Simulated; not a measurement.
# Monolayer GaSbH2 (chair type, a generated structure) with one F in place of H in a 2 × 2 cell: relaxation and tunnelling images, part 2 of 3

Aim: relax monolayer GaSbH2 (chair type, a generated structure) with one F in place of H in a 2 × 2 cell, then simulate its STM images at several biases.

DFT PBE+D3(BJ), scalar-relativistic, plane waves, PAW.

## Step 3: The cell for the images

F in place of H before relaxation. Its planes from the bottom up:

```csv
plane,atoms per cell,height over the lowest (Å)
1,H4,0.00
2,Sb4,1.71
3,Ga4,2.54
4,H3F,4.10
```

## Step 4: Relaxing the atoms

input.yaml reads:

```yaml
crystal:
  lattice:
    - [8.7405548344, 0.0, 0.0]
    - [-4.3702774172, 7.5695425297, 0.0]
    - [0.0, 0.0, 24.1002708416]
  atoms:
    - { symbol: Ga, position: [0.1666666667, 0.3333333333, 0.5201666252] }
    - { symbol: Ga, position: [0.1666666667, 0.8333333333, 0.5201666252] }
    - { symbol: Ga, position: [0.6666666667, 0.3333333333, 0.5201666252] }
    - { symbol: Ga, position: [0.6666666667, 0.8333333333, 0.5201666252] }
    - { symbol: Sb, position: [0.3333333333, 0.1666666667, 0.4858663608] }
    - { symbol: Sb, position: [0.3333333333, 0.6666666667, 0.4858663608] }
    - { symbol: Sb, position: [0.8333333333, 0.1666666667, 0.4858663608] }
    - { symbol: Sb, position: [0.8333333333, 0.6666666667, 0.4858663608] }
    - { symbol: F, position: [0.1666666667, 0.3333333333, 0.5850669038], spin: 1.0 }
    - { symbol: H, position: [0.1666666667, 0.8333333333, 0.5850669038] }
    - { symbol: H, position: [0.6666666667, 0.3333333333, 0.5850669038] }
    - { symbol: H, position: [0.6666666667, 0.8333333333, 0.5850669038] }
    - { symbol: H, position: [0.3333333333, 0.1666666667, 0.4149330962] }
    - { symbol: H, position: [0.3333333333, 0.6666666667, 0.4149330962] }
    - { symbol: H, position: [0.8333333333, 0.1666666667, 0.4149330962] }
    - { symbol: H, position: [0.8333333333, 0.6666666667, 0.4149330962] }
basis:
  ecutwfc: 600.0
  fft_grid_basis: typed
kpoints:
  mp_grid: { grid: [6, 6, 1] }
hamiltonian:
  xc: pbe
  dispersion: d3bj
  pseudopotentials: { kind: paw }
scf:
  occupations: { method: gaussian, width: 0.05 }
output:
  forces: true
  eigenvalues: true
  populations: true
efield:
  axis: 3
  dipole_correction: true
  ramp_width: 0.04
magnetization:
  spin_polarized: true
relax:
  adjacent_minimum: "off"
  f_tol: 0.04
  max_steps: 40
```

Command:

```bash
dft run input.yaml --threads 4 --pin off --max-ram 8847MiB --backend cpu --events-out ev --progress --plain --runs-dir out
```

Output:

```text
Warning: RAYON_NUM_THREADS=4 ignored (pool sized by the plan → 4); use --threads N
Engine: dft, aarch64-unknown-linux-gnu
Pseudopotentials: kind: paw
Pseudopotential: Ga, paw, valence charge 13, recommended cutoff 420 eV (normal), Ga.paw
Pseudopotential: Sb, paw, valence charge 15, recommended cutoff 420 eV (normal), Sb.paw
Pseudopotential: F, paw, valence charge 7, recommended cutoff 420 eV (normal), F.paw
Pseudopotential: H, paw, valence charge 1, recommended cutoff 420 eV (normal), H.paw
Functional definition: PBE
  parameter kappa = 0.804
  parameter beta = 0.06672455060314922
  exchange = pbe_x(kappa = kappa, mu = beta*pi^2/3)
  correlation = pbe_c(beta = beta)
Crystal: 16 atoms, lattice volume = 1594.522 Å³
Basis set: ecut = 600 eV, 53263 PW (Γ), exchange–correlation on 144×144×400 points (8 copies of the dense FFT grid, shifted against one another)
Bands: 80, of which v1, the nominal top of the filled ones, is band 63 counted from 1 (62 counted from 0)
Symmetry: 6 space group operations
k-points: 7 of 36 (time reversal used)
Non-local potential: Ga, projectors of the file, l = 0: 2, l = 1: 2, l = 2: 3, l = 3: 1
Non-local potential: Sb, projectors of the file, l = 0: 2, l = 1: 2, l = 2: 2, l = 3: 2
Non-local potential: F, projectors of the file, l = 0: 2, l = 1: 2, l = 2: 1
Non-local potential: H, projectors of the file, l = 0: 2, l = 1: 1
PAW form: soft (Blöchl's): semilocal exchange-correlation on the pseudo side does not see the compensation charge
PAW one-centre angular grid: Ga, 590 points (default); XC on 64 Gauss nodes
PAW one-centre angular grid: Sb, 590 points (default); XC on 64 Gauss nodes
PAW one-centre angular grid: F, 110 points (default); XC on 64 Gauss nodes
PAW one-centre angular grid: H, 110 points (default); XC on 64 Gauss nodes
Initial density: superposition of atomic densities (neutral atoms: chi_scale 0, normalization atom)
Starting moments: Σ|m| = 1 μB on 1 of 16 sites
Initial wavefunctions: pseudopotential atomic-orbital guess
Functional: x = pbe(κ = 0.804, μ = 0.2195149727645171), c = pbe(β = 0.06672455060314922)
SCF iter   1: F=—  HF=-41991.523877 eV  |F-HF|=—  |Δ(HF+E_count)|=         —  Δρ=1.91e-2 (↑1.09e-2 ↓1.91e-2)  dr2=9.92e0  dr2_m=1.12e0  M=0.000 μB ∫|m|=0.146 μB  β_m=0.30  ethr=3.10e-3  p=0.000 e·Å  D=3.33e-8 V/Å  ΔV_dip=-0.00 eV  dr2_dipole=1.53e-1  V_vac-E_F(+/−)=5.42/5.42 eV  ⟨swp⟩=9.1  Hψ=5491  notcnv=0  defer=8
efield: sawtooth ramp at fractional position 0.9800 (placed from the atoms, in the widest stretch of the axis that holds none; the zero of the levels goes with the place), width 0.0400; the density the first Hamiltonian is built on has a dipole p = 0.000 e·Å; the dipole correction subtracts the counter field D = 3.33e-8 V/Å, which shifts the + side's vacuum level by -0.00 eV against the − side's; the planar-averaged density in the ramp window peaks in size at 1.3e-7 e/Å³
preconditioner: auto → Resta (q_TF=auto, 1.787 Å⁻¹)  ε∞=1.4  [insulator: Δε(μ)=1.270 eV  Ē_g=13.446 eV  σ=0.050 eV  W_gap=1.00  n_scr=174 (ndim 8)  ℏωp=8.5 eV  f_vac=0.740  D(μ)=0.00/eV (n_scr^D=0)  ε∞_Penn≈1.4  vacuum switching on, ρ_ref=1.3e-2 e/Å³]
spin=Collinear: Resta preconditioning applied to the charge; magnetization (m = ρ↑ − ρ↓) channel mixes plain (no charge-response kernel on spin).
SCF iter   2: F=—  HF=-41989.461987 eV  |F-HF|=—  |Δ(HF+E_count)|=    2.06e0  Δρ=9.79e-3 (↑8.72e-3 ↓9.79e-3)  dr2=2.73e0  dr2_m=5.65e-1  M=0.000 μB ∫|m|=0.135 μB  β_m=0.30  ethr=3.10e-3  p=-0.380 e·Å  D=-4.31e-2 V/Å  ΔV_dip=1.04 eV  dr2_dipole=6.37e-5  V_vac-E_F(+/−)=5.88/4.84 eV  ⟨swp⟩=3.1  Hψ=2072  notcnv=0  defer=147  κ⁻¹=1.0e0(r=1)
SCF iter   3: F=—  HF=-41988.941966 eV  |F-HF|=—  |Δ(HF+E_count)|=   5.20e-1  Δρ=6.15e-3 (↑6.15e-3 ↓5.20e-3)  dr2=6.25e-1  dr2_m=3.02e-1  M=0.000 μB ∫|m|=0.113 μB  β_m=0.30  ethr=2.17e-3  p=-0.374 e·Å  D=-4.25e-2 V/Å  ΔV_dip=1.02 eV  dr2_dipole=1.12e-3  V_vac-E_F(+/−)=5.62/4.60 eV  ⟨swp⟩=2.3  Hψ=1565  notcnv=0  defer=156  κ⁻¹=1.2e-1(r=2)
SCF iter   4: F=—  HF=-41988.853849 eV  |F-HF|=—  |Δ(HF+E_count)|=   8.81e-2  Δρ=3.73e-3 (↑3.73e-3 ↓3.32e-3)  dr2=6.56e-2  dr2_m=1.64e-1  M=0.000 μB ∫|m|=0.085 μB  β_m=0.30  ethr=4.96e-4  p=-0.430 e·Å  D=-4.88e-2 V/Å  ΔV_dip=1.18 eV  dr2_dipole=9.07e-5  V_vac-E_F(+/−)=5.36/4.19 eV  ⟨swp⟩=3.1  Hψ=1354  notcnv=0  defer=156  κ⁻¹=2.2e-2(r=3)
SCF iter   5: F=—  HF=-41988.872673 eV  |F-HF|=—  |Δ(HF+E_count)|=   1.88e-2  Δρ=2.55e-3 (↑2.50e-3 ↓2.55e-3)  dr2=7.78e-3  dr2_m=9.03e-2  M=0.000 μB ∫|m|=0.066 μB  β_m=0.30  ethr=5.20e-5  p=-0.425 e·Å  D=-4.83e-2 V/Å  ΔV_dip=1.16 eV  dr2_dipole=1.05e-7  V_vac-E_F(+/−)=5.18/4.02 eV  ⟨swp⟩=2.1  Hψ=1485  notcnv=0  defer=156  κ⁻¹=1.5e-3(r=4)
SCF iter   6: F=—  HF=-41988.886463 eV  |F-HF|=—  |Δ(HF+E_count)|=   1.38e-2  Δρ=1.89e-3 (↑1.89e-3 ↓1.82e-3)  dr2=8.86e-4  dr2_m=5.00e-2  M=0.000 μB ∫|m|=0.052 μB  β_m=0.30  ethr=6.17e-6  p=-0.426 e·Å  D=-4.83e-2 V/Å  ΔV_dip=1.16 eV  dr2_dipole=2.07e-6  V_vac-E_F(+/−)=5.13/3.97 eV  ⟨swp⟩=2.0  Hψ=1479  notcnv=0  defer=156  κ⁻¹=5.7e-5(r=5)
SCF iter   7: F=—  HF=-41988.893682 eV  |F-HF|=—  |Δ(HF+E_count)|=   7.22e-3  Δρ=1.41e-3 (↑1.35e-3 ↓1.41e-3)  dr2=1.70e-4  dr2_m=2.79e-2  M=0.000 μB ∫|m|=0.040 μB  β_m=0.30  ethr=7.03e-7  p=-0.423 e·Å  D=-4.80e-2 V/Å  ΔV_dip=1.16 eV  dr2_dipole=4.49e-6  V_vac-E_F(+/−)=5.13/3.97 eV  ⟨swp⟩=2.4  Hψ=1698  notcnv=0  defer=156
Mixer restart at iter 7: flushing history
spin-set hold released at iteration 7 (site moments contracting): the magnetisation degrees of freedom join the quasi-Newton model from the next iteration; the mixer history was flushed
SCF iter   8: F=—  HF=-41988.897339 eV  |F-HF|=—  |Δ(HF+E_count)|=   3.66e-3  Δρ=1.04e-3 (↑1.03e-3 ↓1.04e-3)  dr2=5.04e-5  dr2_m=1.56e-2  M=0.000 μB ∫|m|=0.031 μB  β_m=0.65  ethr=1.35e-7  p=-0.425 e·Å  D=-4.82e-2 V/Å  ΔV_dip=1.16 eV  dr2_dipole=1.46e-7  V_vac-E_F(+/−)=5.13/3.97 eV  ⟨swp⟩=2.6  Hψ=1627  notcnv=0  defer=156
density mixer auto → msr1: gapped (density of states about μ 0.03 of a free-electron gas's, 174 screened modes)
SCF iter   9: F=—  HF=-41988.902191 eV  |F-HF|=—  |Δ(HF+E_count)|=   4.85e-3  Δρ=1.36e-4 (↑7.87e-5 ↓1.36e-4)  dr2=1.13e-3  dr2_m=2.51e-5  M=0.000 μB ∫|m|=0.003 μB  β_m=0.49  ethr=3.17e-8  p=-0.415 e·Å  D=-4.71e-2 V/Å  ΔV_dip=1.14 eV  dr2_dipole=1.43e-4  V_vac-E_F(+/−)=5.12/3.99 eV  ⟨swp⟩=20.9  Hψ=7819  notcnv=0
SCF iter  10: F=—  HF=-41988.901934 eV  |F-HF|=—  |Δ(HF+E_count)|=   2.58e-4  Δρ=3.49e-5 (↑3.49e-5 ↓3.48e-5)  dr2=8.46e-6  dr2_m=1.72e-5  M=0.000 μB ∫|m|=0.003 μB  β_m=0.62  ethr=4.00e-8  p=-0.426 e·Å  D=-4.83e-2 V/Å  ΔV_dip=1.16 eV  dr2_dipole=1.33e-6  V_vac-E_F(+/−)=5.14/3.97 eV  ⟨swp⟩=3.0  Hψ=2306  notcnv=0
iter 11 did not close the SCF: its close was put off for a magnetic moment that had not settled (scf_convergence_deferred on its scf_iter line)
SCF iter  11: F=-41988.901956 eV  HF=-41988.901954 eV  |F-HF|=1.73e-6  |Δ(HF+E_count)|=   2.05e-5  Δρ=1.97e-5 (↑1.97e-5 ↓1.33e-5)  dr2=2.68e-6  dr2_m=3.52e-6  M=0.000 μB ∫|m|=0.001 μB  β_m=0.73  ethr=6.71e-9  p=-0.424 e·Å  D=-4.82e-2 V/Å  ΔV_dip=1.16 eV  dr2_dipole=1.66e-7  V_vac-E_F(+/−)=5.13/3.97 eV  ⟨swp⟩=11.3  Hψ=4577  notcnv=0
iter 12 did not close the SCF: its close was put off for a magnetic moment that had not settled (scf_convergence_deferred on its scf_iter line)
SCF iter  12: F=-41988.901954 eV  HF=-41988.901959 eV  |F-HF|=5.13e-6  |Δ(HF+E_count)|=   5.51e-6  Δρ=1.25e-5 (↑7.47e-6 ↓1.25e-5)  dr2=5.47e-6  dr2_m=2.96e-7  M=0.000 μB ∫|m|=0.000 μB  β_m=0.59  ethr=2.13e-9  p=-0.425 e·Å  D=-4.83e-2 V/Å  ΔV_dip=1.16 eV  dr2_dipole=3.36e-7  V_vac-E_F(+/−)=5.14/3.97 eV  ⟨swp⟩=5.1  Hψ=4187  notcnv=0
SCF iter  13: F=-41988.901958 eV  HF=-41988.901958 eV  |F-HF|=2.04e-9  |Δ(HF+E_count)|=   1.12e-6  Δρ=4.61e-7 (↑4.58e-7 ↓4.61e-7)  dr2=2.56e-9  dr2_m=2.73e-9  M=0.000 μB ∫|m|=0.000 μB  ethr=2.13e-9  p=-0.425 e·Å  D=-4.82e-2 V/Å  ΔV_dip=1.16 eV  dr2_dipole=2.74e-11  V_vac-E_F(+/−)=5.13/3.97 eV  ⟨swp⟩=4.1  Hψ=3477  notcnv=0
WARN: the starting moments were not kept: the SCF closed with an absolute magnetisation of 6.7e-5 μB, where they sum to 1 μB in size (1 site). That is at most 0.1 of that sum. Measured as dr2_m measures the in/out step, that magnetisation stands 1.6e-10 eV from none, at or under the dr2_threshold of 4.0e-5 eV: it is no larger than a step whose dr2_m would equal this threshold. The system may hold no moment; this SCF shows only that its start led to no more than that. To try another start: raise the starting moments (crystal.atoms[].spin, magnetization.per_species, magnetization.initial_magnetization, or on a non-collinear deck that types none of these the spinor_matrix: blocks that start its atoms; where the total moment is fixed, keep their sum and leave initial_magnetization as it is; typed ones take the place of any that the run laid by itself, positive ones on a crystal's lanthanoids without a Hubbard term where scf.initial_density.shell_occupations: [] is typed) or, if the notice of its spin-set hold's release reads "site moments contracting" or "site moments show no strong build", lengthen the hold (scf.mixing.spin_hold: { on: { confirm: 4 } }). Each may lead to a state that holds a moment. A second SCF, from the converged charge density, with the starting moments and any scf.initial_density.shell_occupations laid on it anew, would have followed, and was not run: the deck does not ask for one (magnetization.retry_lost_moments is false, the default). To let it run, set magnetization.retry_lost_moments: true and run the deck again, where that key's refused combinations let it; where memory then withholds it, that run's warning says so.
SCF 1 converged in 13 iterations: F = -41988.901958 eV  dr2 = 2.56e-9
relax step   1: F+E_penalty+E_count = -41988.90195836 eV  Δ(F+E_penalty+E_count) = +0.000e0 eV  max|allowed force component| = 8.804e0 eV/Å  Δτ_max = 0.0000 Å  (13 SCF iters, dr2 threshold 4.00e-5 eV, accepted)
[... from here on, the SCF cycles and remarks between the steps are left out ...]
relax step   2: F+E_penalty+E_count = -41989.46233556 eV  Δ(F+E_penalty+E_count) = -5.604e-1 eV  max|allowed force component| = 4.183e0 eV/Å  Δτ_max = 0.1045 Å  (7 SCF iters, dr2 threshold 1.00e-4 eV, accepted)
relax step   3: F+E_penalty+E_count = -41989.69586690 eV  Δ(F+E_penalty+E_count) = -2.335e-1 eV  max|allowed force component| = 7.717e-1 eV/Å  Δτ_max = 0.1737 Å  (8 SCF iters, dr2 threshold 1.00e-4 eV, accepted)
relax step   4: F+E_penalty+E_count = -41989.65907895 eV  Δ(F+E_penalty+E_count) = +3.679e-2 eV  max|allowed force component| = 8.811e-1 eV/Å  Δτ_max = 0.2000 Å  (9 SCF iters, dr2 threshold 3.72e-5 eV, rejected (line search))
relax step   5: F+E_penalty+E_count = -41989.74336577 eV  Δ(F+E_penalty+E_count) = -4.750e-2 eV  max|allowed force component| = 1.290e-1 eV/Å  Δτ_max = 0.0973 Å  (11 SCF iters, accepted)
relax step   6: F+E_penalty+E_count = -41989.74724083 eV  Δ(F+E_penalty+E_count) = -3.875e-3 eV  max|allowed force component| = 3.267e-2 eV/Å  Δτ_max = 0.0395 Å  (10 SCF iters, accepted)
relax step   7: F+E_penalty+E_count = -41989.75014363 eV  Δ(F+E_penalty+E_count) = -2.903e-3 eV  max|allowed force component| = 5.739e-2 eV/Å  Δτ_max = 0.0335 Å  (10 SCF iters, accepted)
relax step   8: F+E_penalty+E_count = -41989.75513289 eV  Δ(F+E_penalty+E_count) = -4.989e-3 eV  max|allowed force component| = 5.397e-2 eV/Å  Δτ_max = 0.1034 Å  (12 SCF iters, accepted)
relax step   9: F+E_penalty+E_count = -41989.75606415 eV  Δ(F+E_penalty+E_count) = -9.313e-4 eV  max|allowed force component| = 2.102e-2 eV/Å  Δτ_max = 0.0228 Å  (8 SCF iters, dr2 threshold 2.58e-6 eV, accepted)
relax step  10: F+E_penalty+E_count = -41989.75606416 eV  Δ(F+E_penalty+E_count) = -6.694e-10 eV  max|allowed force component| = 2.103e-2 eV/Å  Δτ_max = 0.0000 Å  (3 SCF iters, accepted)
SCF converged after 3 iterations
Stability not checked: this state was not tested for a lower state beside it, because the mixer in use, unlike msr1, does not test its closes by its own steps (another_mixer; see scf.mixing.algorithm and scf.lower_state_search)
Magnetization: 0.0000 μB (63.0000 up, 63.0000 down)
Absolute magnetization: 0.0000 μB (∫|ρ↑−ρ↓|, with the PAW one-centre terms)
Spin contamination: 0.0000 ħ² per cell (⟨S²⟩ above its minimum at these occupations)
Per-site moments (μB) at R_I (Å): [(-4.3250358756820115e-8, 0.7453564015926577), (3.0631643909262324e-10, 0.6423772165093738), (3.0631629567786983e-10, 0.6423772165093737), (3.063164335519586e-10, 0.6423772165093737), (5.951146039849026e-9, 0.7061610498685593), (5.951146056802952e-9, 0.7061610498685594), (5.951146003696863e-9, 0.7061610498685594), (-3.3074501613621333e-9, 0.7052796553083411), (1.0495772658098083e-6, 0.7453564015926577), (8.795854765229287e-8, 0.6423772165093738), (8.79585476869555e-8, 0.6423772165093737), (8.795854766288669e-8, 0.6423772165093737), (-6.70869488592997e-8, 0.7061610498685593), (-6.708694886595654e-8, 0.7061610498685594), (-6.708694887621594e-8, 0.7061610498685594), (-9.510288936766436e-8, 0.7052796553083411)]
Free energy (F): -41989.756064 eV
Harris-Foulkes:  -41989.756064 eV  (|F-HF|=1.16e-10)
Internal energy: -41989.756064 eV  (E = F + TS)
E sigma→0 (E₀):  -41989.756064 eV
Fermi energy:    -2.804623 eV
Dipole field:    D = -0.059061 V/Å  (p = -0.520438 e·Å, saw-weighted, corrected)
Work function:   Φ+ = 5.4483 eV   Φ− = 4.0250 eV
Levels:          The Fermi level and band energies are counted from a zero that moves with the ramp; work functions are not
--- Per-component energies (eV) ---
  E_band       = -2360.413161
  E_kinetic    = 1584.726904
  E_local      = -83172.318303  (includes V_loc(G=0)·N_el)
  E_nonlocal   = 3238.060313
  E_hartree    = 40243.407263
  E_xc         = -966.406892
  E_vxc        = -791.760159  (∫ρ·V_xc dr)
  E_paw        = -26468.301000  (= ΣΔE_a)
  E_vpaw       = -3706.876454  (= ΣTr[D̂ρ^β])
  E_aug_tail   = 0.000065  (compensation charges beyond the density's cutoff)
  E_efield     = 0.015369  (sawtooth field / dipole correction)
  E_vefield    = 0.939800  (∫n·V_field dr)
  E_ewald      = 23552.545208
  E_disp       = -1.484991  (pairwise vdW)
  E_smearing   = -0.000000  (= −TS)
  E_closure    = 0.000000  (closes the sum)
  Σ components = -41989.756064   (vs F -41989.756064, Δ=0.00e0)
--- Forces (eV/Å), atoms counted from 1 ---
  atom   1  Ga    -0.00000000    -0.00000000     0.01904047
  atom   2  Ga    -0.00073467    -0.00042416    -0.00450674
  atom   3  Ga    -0.00000000     0.00084832    -0.00450674
  atom   4  Ga     0.00073467    -0.00042416    -0.00450674
  atom   5  Sb    -0.01821003     0.01051357    -0.01919852
  atom   6  Sb     0.00000000    -0.02102713    -0.01919852
  atom   7  Sb     0.01821003     0.01051357    -0.01919852
  atom   8  Sb     0.00000000     0.00000000    -0.00268617
  atom   9  F     -0.00000000    -0.00000000    -0.01762989
  atom  10  H      0.00694885     0.00401192     0.00365993
  atom  11  H     -0.00000000    -0.00802384     0.00365993
  atom  12  H     -0.00694885     0.00401192     0.00365993
  atom  13  H      0.00258581    -0.00149292     0.01867963
  atom  14  H      0.00000000     0.00298583     0.01867963
  atom  15  H     -0.00258581    -0.00149292     0.01867963
  atom  16  H      0.00000000     0.00000000     0.00537655
  max |Σ_I F_I| component: 3.86e-6 eV/Å
--- Band table (eV; the first three rows and the last of 14) ---
  k-point 0 ↑: bands = ["-31.7626", "-31.7609", "-31.7596", "-31.7596", "-31.7118", "-31.7102", "-31.7102", "-31.7075", "-31.7075", "-31.7001", "-31.7001", "-31.6994", "-31.6678", "-31.6678", "-31.6661", "-31.6661", "-31.6656", "-31.6633", "-31.6620", "-31.6620", "-25.5419", "-17.7113", "-17.7113", "-17.6258", "-17.6258", "-17.6246", "-17.6123", "-17.6123", "-17.5870", "-17.5870", "-17.5868", "-17.5824", "-17.5660", "-17.5660", "-17.5577", "-17.4919", "-17.4879", "-17.4879", "-17.4833", "-17.4797", "-17.4797", "-13.7058", "-12.5698", "-12.5698", "-12.5512", "-9.5748", "-9.5559", "-9.5559", "-8.8168", "-7.1635", "-7.1635", "-7.0268", "-6.7130", "-6.3072", "-6.3072", "-5.6158", "-5.5698", "-5.5698", "-4.6173", "-4.6173", "-4.6157", "-3.4060", "-3.4060", "-2.2047", "-1.5391", "-1.1833", "-1.1833", "-0.1396", "0.1845", "0.3113", "0.3113", "0.5231", "0.8975", "0.8975", "1.0442", "1.0442", "1.3067", "1.7898", "2.2246", "2.7163"]
[... 3 lines left out ...]
--- Relaxed structure (10 steps of the walk, 9 accepted, 0 SCFs on fresh bases) ---
  F+E_penalty+E_count = -41989.75606416 eV   max|allowed force component| = 2.103e-2 eV/Å
  atoms:
    - { symbol: Ga, position: [0.1666666666666667, 0.3333333333333334, 0.507808680372272] }
    - { symbol: Ga, position: [0.1651225229996039, 0.8325612614998019, 0.5228100177209746] }
    - { symbol: Ga, position: [0.6674387385001981, 0.3348774770003962, 0.5228100177209746] }
    - { symbol: Ga, position: [0.667438738500198, 0.8325612614998019, 0.5228100177209746] }
    - { symbol: Sb, position: [0.33807927499333357, 0.16192072500666654, 0.48522447668745944] }
    - { symbol: Sb, position: [0.3380792749933334, 0.6761585499866668, 0.48522447668745944] }
    - { symbol: Sb, position: [0.8238414500133333, 0.16192072500666654, 0.48522447668745944] }
    - { symbol: Sb, position: [0.8333333333333334, 0.6666666666666667, 0.4873952903169799] }
    - { symbol: F, position: [0.1666666666666667, 0.3333333333333334, 0.5827839626750179] }
    - { symbol: H, position: [0.1657733105115723, 0.8328866552557863, 0.5874263168213706] }
    - { symbol: H, position: [0.6671133447442139, 0.3342266894884278, 0.5874263168213706] }
    - { symbol: H, position: [0.667113344744214, 0.8328866552557863, 0.5874263168213706] }
    - { symbol: H, position: [0.34746113170133164, 0.15253886829866845, 0.41443675179173683] }
    - { symbol: H, position: [0.34746113170133164, 0.6949222634026633, 0.41443675179173683] }
    - { symbol: H, position: [0.8050777365973367, 0.15253886829866845, 0.41443675179173683] }
    - { symbol: H, position: [0.8333333333333334, 0.6666666666666667, 0.41645132157110654] }
--- Löwdin populations: 16 sites ---
  site symbol       q [e]    m [muB]
     0     Ga     12.7659    -0.0000
     1     Ga     13.1499    -0.0000
     2     Ga     13.1499    -0.0000
     3     Ga     13.1499    -0.0000
     4     Sb     14.5998     0.0000
     5     Sb     14.5998     0.0000
     6     Sb     14.5998     0.0000
     7     Sb     14.5845     0.0000
     8      F      7.5012     0.0000
     9      H      1.0308     0.0000
    10      H      1.0308     0.0000
    11      H      1.0308     0.0000
    12      H      1.0713    -0.0000
    13      H      1.0713    -0.0000
    14      H      1.0713    -0.0000
    15      H      1.0726    -0.0000
  spilling = 0.004130 (of n_electrons = 126.000000)
```

Wall time 20 min (4 threads of Arm Neoverse V1, shared host); peak memory 6.1 GiB.

The steps of the relaxation:

| step | E - E(step 1) (eV/cell) | largest force component (eV/Å) |
| --- | --- | --- |
| 1 | 0.0000 | 8.8035 |
| 2 | -0.5604 | 4.1830 |
| 3 | -0.7939 | 0.7717 |
| 4 | -0.7571 | 0.8811 |
| 5 | -0.8414 | 0.1290 |
| 6 | -0.8453 | 0.0327 |
| 7 | -0.8482 | 0.0574 |
| 8 | -0.8532 | 0.0540 |
| 9 | -0.8541 | 0.0210 |
| 10 | -0.8541 | 0.0210 |

Step 1 is the start. Step 4 was tried and not accepted.

Read from this run: gap on the mesh 1.20 eV; dipole along +c -0.520 e·Å per cell.

[end of part 2 of 3]
